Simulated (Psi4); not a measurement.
# SbH2Br (SMILES [H][Sb]([H])[Br]) at MP2/def2-TZVP (density fitting, core potential, density fitting for correlation, sweep point 3), part 2 of 2

Psi4 1.11. The steps go on from the part before.

## 3. The triplet at the same level

Contents of job.dat:

```
memory 1600 MB

molecule {
  0 3
  Sb     0.16009760     0.29680039     1.62571249
  H      2.75529628     0.23300323    -0.28474393
  H     -1.08190600     2.53693843    -0.33143906
  Br    -1.83348788    -3.06674204    -1.00952949
  units bohr
  symmetry c1
}

set {
  basis           def2-TZVP
  reference       uhf
  puream          true
  scf_type        df
  num_frozen_docc 13
  maxiter         100
}

energy_value = energy("mp2")
```

Command:

```bash
$ psi4 -i job.dat -o job.out -n 1
```

job.out:

```text
Psi4 1.11 release

   => Loading Basis Set <=

    Name: DEF2-TZVP
    Role: ORBITAL
    Keyword: BASIS

    !!!  WARNING: ECP capability is in beta. Please check occupations closely.  !!!

         ---------------------------------------------------------
                                   SCF
                              UHF Reference
                        1 Threads,   1525 MiB Core
         ---------------------------------------------------------

  ==> Geometry <==

    Molecular point group: c1
    Full point group: C1

    Geometry (in Bohr), charge = 0, multiplicity = 3:

       Center              X                  Y                   Z               Mass
    ------------   -----------------  -----------------  -----------------  -----------------
         SB           0.772732700858     1.304274058887     1.049688357258   120.903812000000
         H            3.367931380858     1.240476898887    -0.860768062742     1.007825032230
         H           -0.469270899142     3.544412098887    -0.907463192742     1.007825032230
         BR          -1.220852779142    -2.059268371113    -1.585553622742    78.918337600000

  Running in c1 symmetry.

  Rotational constants: A =      2.89910  B =      0.05582  C =      0.05579 [cm^-1]
  Rotational constants: A =  86912.97553  B =   1673.31478  C =   1672.42508 [MHz]
  Nuclear repulsion =  197.510380430877376

  Charge       = 0
  Multiplicity = 3
  Electrons    = 60
  Nalpha       = 31
  Nbeta        = 29

  ==> Algorithm <==

  SCF Algorithm Type is DF.
  DIIS enabled.
  MOM disabled.
  Fractional occupation disabled.
  Guess Type is SAD.
  Energy threshold   = 1.00e-08
  Density threshold  = 1.00e-08
  Integral threshold = 1.00e-12

  ==> Primary Basis <==

  Basis Set: DEF2-TZVP
    Blend: DEF2-TZVP
    Number of shells: 40
    Number of basis functions: 110
    Number of Cartesian functions: 126
    Spherical Harmonics?: true
    Max angular momentum: 3

  Core potential: DEF2-TZVP
    Number of shells: 4
    Number of ECP primitives: 18
    Number of ECP core electrons: 28
    Max angular momentum: 3

   => Loading Basis Set <=

    Name: (DEF2-TZVP AUX)
    Role: JKFIT
    Keyword: DF_BASIS_SCF

  ==> Integral Setup <==

  DFHelper Memory: AOs need 0.051 GiB; user supplied 1.118 GiB.
  SCF_SUBTYPE=INCORE selected. In-core MEM_DF algorithm will be used.
  Using in-core AOs.

  ==> MemDFJK: Density-Fitted J/K Matrices <==

    J tasked:                   Yes
    K tasked:                   Yes
    wK tasked:                   No
    Memory [MiB]:              1144
    Algorithm:                 Core
    Schwarz Cutoff:           1E-12
    Mask sparsity (%):       1.4876
    Fitting Condition:        1E-10

   => Auxiliary Basis Set <=

  Basis Set: (DEF2-TZVP AUX)
    Blend: DEF2-UNIVERSAL-JKFIT
    Number of shells: 118
    Number of basis functions: 520
    Number of Cartesian functions: 720
    Spherical Harmonics?: true
    Max angular momentum: 5

  Minimum eigenvalue in the overlap matrix is 5.8559189176E-03.
  Reciprocal condition number of the overlap matrix is 1.2455170718E-03.
    Using symmetric orthogonalization.

  ==> Pre-Iterations <==

  SCF Guess: Superposition of Atomic Densities via on-the-fly atomic UHF (no occupation information).

   -------------------------
    Irrep   Nso     Nmo
   -------------------------
     A        110     110
   -------------------------
    Total     110     110
   -------------------------

  ==> Iterations <==

                           Total Energy        Delta E     RMS |[F,P]|

   @DF-UHF iter SAD: -2809.16754540225202   -2.80917e+03   0.00000e+00
   @DF-UHF iter   1: -2812.40756309556355   -3.24002e+00   1.17983e-02 ADIIS/DIIS
   @DF-UHF iter   2: -2812.63915345931446   -2.31590e-01   6.76268e-03 ADIIS/DIIS
   @DF-UHF iter   3: -2812.72270401978176   -8.35506e-02   4.45497e-04 ADIIS/DIIS
   @DF-UHF iter   4: -2812.72502326386484   -2.31924e-03   1.98430e-04 ADIIS/DIIS
   @DF-UHF iter   5: -2812.72600866806124   -9.85404e-04   1.02868e-04 ADIIS/DIIS
   @DF-UHF iter   6: -2812.72656523398246   -5.56566e-04   5.60727e-05 DIIS
   @DF-UHF iter   7: -2812.72674019979604   -1.74966e-04   3.31867e-05 DIIS
   @DF-UHF iter   8: -2812.72682194360823   -8.17438e-05   1.98144e-05 DIIS
   @DF-UHF iter   9: -2812.72685189140384   -2.99478e-05   1.18846e-05 DIIS
   @DF-UHF iter  10: -2812.72686528993245   -1.33985e-05   6.83251e-06 DIIS
   @DF-UHF iter  11: -2812.72686977509329   -4.48516e-06   3.09426e-06 DIIS
   @DF-UHF iter  12: -2812.72687059244709   -8.17354e-07   1.49326e-06 DIIS
   @DF-UHF iter  13: -2812.72687073911584   -1.46669e-07   1.00528e-06 DIIS
   @DF-UHF iter  14: -2812.72687080935702   -7.02412e-08   6.53859e-07 DIIS
   @DF-UHF iter  15: -2812.72687085307007   -4.37130e-08   3.69869e-07 DIIS
   @DF-UHF iter  16: -2812.72687086541555   -1.23455e-08   1.82072e-07 DIIS
   @DF-UHF iter  17: -2812.72687086770884   -2.29329e-09   9.98391e-08 DIIS
   @DF-UHF iter  18: -2812.72687086839460   -6.85759e-10   5.21603e-08 DIIS
   @DF-UHF iter  19: -2812.72687086857104   -1.76442e-10   2.70202e-08 DIIS
   @DF-UHF iter  20: -2812.72687086859924   -2.81943e-11   1.19130e-08 DIIS
   @DF-UHF iter  21: -2812.72687086860424   -5.00222e-12   6.46854e-09 DIIS
  Energy and wave function converged.

  ==> Post-Iterations <==

   @Spin Contamination Metric:   1.953722251E-02
   @S^2 Expected:                2.000000000E+00
   @S^2 Observed:                2.019537223E+00
   @S   Expected:                1.000000000E+00
   @S   Observed:                1.000000000E+00

    Orbital Energies [Eh]
    ---------------------

    Alpha Occupied:

       1A   -489.999693     2A    -65.142565     3A    -58.499516
       4A    -58.496214     5A    -58.495778     6A     -9.818786
       7A     -7.433585     8A     -7.423722     9A     -7.422214
      10A     -6.576294    11A     -4.649043    12A     -4.642354
      13A     -4.642256    14A     -3.170633    15A     -3.168701
      16A     -3.167458    17A     -3.160853    18A     -3.160823
      19A     -1.679049    20A     -1.677510    21A     -1.674638
      22A     -1.670175    23A     -1.668400    24A     -1.017947
      25A     -0.790317    26A     -0.514097    27A     -0.509679
      28A     -0.480167    29A     -0.411009    30A     -0.409755
      31A     -0.230208

    Alpha Virtual:

      32A      0.056870    33A      0.103560    34A      0.176362
      35A      0.182199    36A      0.186974    37A      0.258069
      38A      0.276142    39A      0.278983    40A      0.286372
      41A      0.375759    42A      0.382928    43A      0.392665
      44A      0.413787    45A      0.449071    46A      0.470257
      47A      0.474761    48A      0.489697    49A      0.520314
      50A      0.609029    51A      0.614814    52A      0.630428
      53A      0.893738    54A      0.916221    55A      0.929043
      56A      0.929090    57A      0.936238    58A      1.013046
      59A      1.030676    60A      1.033901    61A      1.122721
      62A      1.174230    63A      1.320010    64A      1.406593
      65A      1.411193    66A      1.422938    67A      1.453346
      68A      1.457077    69A      1.612419    70A      1.613943
      71A      1.645615    72A      1.651444    73A      1.686208
      74A      1.781079    75A      1.815407    76A      1.818106
      77A      1.827954    78A      1.828415    79A      1.838108
      80A      1.881219    81A      1.910338    82A      1.922891
      83A      1.949007    84A      2.048098    85A      2.060707
      86A      2.093176    87A      2.249443    88A      2.458019
      89A      2.490972    90A      2.628154    91A      2.695215
      92A      2.697703    93A      2.755355    94A      2.764706
      95A      2.828840    96A      2.924438    97A      3.005322
      98A      3.044940    99A      4.067600   100A      4.454302
     101A      4.457374   102A      4.510383   103A      4.518904
     104A      4.575029   105A      8.074933   106A     39.780861
     107A     39.786785   108A     39.789392   109A     40.742732
     110A    113.393229

    Beta Occupied:

       1A   -489.996789     2A    -65.140704     3A    -58.494734
       4A    -58.494573     5A    -58.493206     6A     -9.812793
       7A     -7.420365     8A     -7.419994     9A     -7.418305
      10A     -6.566663    11A     -4.640570    12A     -4.637333
      13A     -4.633371    14A     -3.164946    15A     -3.163696
      16A     -3.162963    17A     -3.159495    18A     -3.159474
      19A     -1.671534    20A     -1.669283    21A     -1.665221
      22A     -1.664326    23A     -1.661090    24A     -0.965873
      25A     -0.708781    26A     -0.484403    27A     -0.433570
      28A     -0.395605    29A     -0.395517

    Beta Virtual:

      30A     -0.082497    31A      0.080701    32A      0.091789
      33A      0.122650    34A      0.193722    35A      0.196405
      36A      0.230548    37A      0.283631    38A      0.306572
      39A      0.316633    40A      0.329219    41A      0.391620
      42A      0.403895    43A      0.407429    44A      0.449330
      45A      0.458335    46A      0.484979    47A      0.496152
      48A      0.534603    49A      0.549271    50A      0.641313
      51A      0.648876    52A      0.650758    53A      0.925755
      54A      0.945991    55A      0.949443    56A      0.960086
      57A      0.966784    58A      1.049484    59A      1.049504
      60A      1.066191    61A      1.147301    62A      1.198318
      63A      1.346751    64A      1.432045    65A      1.447789
      66A      1.454383    67A      1.486942    68A      1.491869
      69A      1.625869    70A      1.628870    71A      1.670779
      72A      1.672848    73A      1.712252    74A      1.792351
      75A      1.830260    76A      1.833381    77A      1.835379
      78A      1.838028    79A      1.854927    80A      1.896740
      81A      1.929655    82A      1.931857    83A      1.967908
      84A      2.057502    85A      2.072339    86A      2.108757
      87A      2.264985    88A      2.473414    89A      2.499939
      90A      2.636106    91A      2.703964    92A      2.705561
      93A      2.762505    94A      2.775837    95A      2.840195
      96A      2.937039    97A      3.013680    98A      3.051804
      99A      4.084858   100A      4.460141   101A      4.463578
     102A      4.521113   103A      4.526305   104A      4.585247
     105A      8.083688   106A     39.785338   107A     39.790537
     108A     39.790701   109A     40.746837   110A    113.393512

    Final Occupation by Irrep:
              A
    DOCC [    29 ]
    SOCC [     2 ]
    NA   [    31 ]
    NB   [    29 ]

  @DF-UHF Final Energy: -2812.72687086860424

   => Energetics <=

    Nuclear Repulsion Energy =            197.5103804308773761
    One-Electron Energy =               -4397.9758862713024428
    Two-Electron Energy =                1387.7386349718208294
    Total Energy =                      -2812.7268708686042373

  UHF NO Occupations:
  HONO-2 :   29  A 1.9933906
  HONO-1 :   30  A 1.0000000
  HONO-0 :   31  A 1.0000000
  LUNO+0 :   32  A 0.0066094
  LUNO+1 :   33  A 0.0015612
  LUNO+2 :   34  A 0.0006369
  LUNO+3 :   35  A 0.0004053

Computation Completed

Properties will be evaluated at   0.000000,   0.000000,   0.000000 [a0]

Properties computed using the SCF density matrix

 Multipole Moments:

 ------------------------------------------------------------------------------------
     Multipole            Electronic (a.u.)      Nuclear  (a.u.)        Total (a.u.)
 ------------------------------------------------------------------------------------

 L = 1.  Multiply by 2.5417464519 to convert [e a0] to [Debye]
 Dipole X            :         22.3971485          -22.0583347            0.3388138
 Dipole Y            :         37.8666008          -37.2912006            0.5754002
 Dipole Z            :         33.7942771          -33.1197758            0.6745013
 Magnitude           :                                                    0.9491218

 ------------------------------------------------------------------------------------

	total time  =          3 seconds =       0.05 minutes

  //>>>>>>>>>>>>>>>>>>>>>>>>>>>>>>>>>>>//
  //               DFMP2               //
  //<<<<<<<<<<<<<<<<<<<<<<<<<<<<<<<<<<<//

   => Loading Basis Set <=

    Name: (DEF2-TZVP AUX)
    Role: RIFIT
    Keyword: DF_BASIS_MP2

	 --------------------------------------------------------
	                          DF-MP2
	      2nd-Order Density-Fitted Moller-Plesset Theory
	              UMP2 Wavefunction,   1 Threads

	 --------------------------------------------------------

	 --------------------------------------------------------
	                 NBF =   110, NAUX =   373
	 --------------------------------------------------------
	   CLASS    FOCC     OCC    AOCC    AVIR     VIR    FVIR
	   ALPHA      13      31      18      79      79       0
	    BETA      13      29      16      81      81       0
	 --------------------------------------------------------

	-----------------------------------------------------------
	 ==================> DF-MP2 Energies <====================
	-----------------------------------------------------------
	 Reference Energy          =   -2812.7268708686042373 [Eh]
	 Singles Energy            =      -0.0000000000000000 [Eh]
	 Same-Spin Energy          =      -0.1977916188570000 [Eh]
	 Opposite-Spin Energy      =      -0.4090656113146383 [Eh]
	 Correlation Energy        =      -0.6068572301716383 [Eh]
	 Total Energy              =   -2813.3337280987757367 [Eh]
	-----------------------------------------------------------
	 ================> DF-SCS-MP2 Energies <==================
	-----------------------------------------------------------
	 SCS Same-Spin Scale       =       0.3333333333333333 [-]
	 SCS Opposite-Spin Scale   =       1.2000000000000000 [-]
	 SCS Same-Spin Energy      =      -0.0659305396190000 [Eh]
	 SCS Opposite-Spin Energy  =      -0.4908787335775659 [Eh]
	 SCS Correlation Energy    =      -0.5568092731965659 [Eh]
	 SCS Total Energy          =   -2813.2836801418006871 [Eh]
	-----------------------------------------------------------

	total time  =          0 seconds =       0.00 minutes

    Psi4 run time: 0:00:03.14
```

It took 4.2 s on 1 thread of Intel Xeon 6975P-C (Granite Rapids), shared host; peak memory 0.27 GiB.

## 4. What came out

The summary covers parts 1 to 2.

At MP2/def2-TZVP (density fitting, core potential, density fitting for correlation, sweep point 3), 13 core orbitals frozen:

| quantity | value |
| --- | --- |
| singlet: total energy | -2813.48489 Eh |
| singlet: HOMO energy (Hartree–Fock orbitals) | -10.03 eV |
| singlet: LUMO energy (Hartree–Fock orbitals) | 1.10 eV |
| singlet: HOMO–LUMO gap (Hartree–Fock orbitals) | 11.13 eV |
| singlet: correlation energy (13 core orbitals frozen) | -620.2 mEh |
| triplet: total energy | -2813.33373 Eh |
| triplet: HOMO energy (Hartree–Fock orbitals) (highest over α and β) | -6.26 eV |
| triplet: LUMO energy (Hartree–Fock orbitals) (lowest over α and β) | -2.24 eV |
| triplet: correlation energy (13 core orbitals frozen) | -606.9 mEh |
| triplet: ⟨S²⟩ of the reference determinant | 2.020 |
| vertical energy of the triplet above the singlet | 4.113 eV |

What this shows: At this shape the triplet lies 4.11 eV (95 kcal/mol) above the singlet.
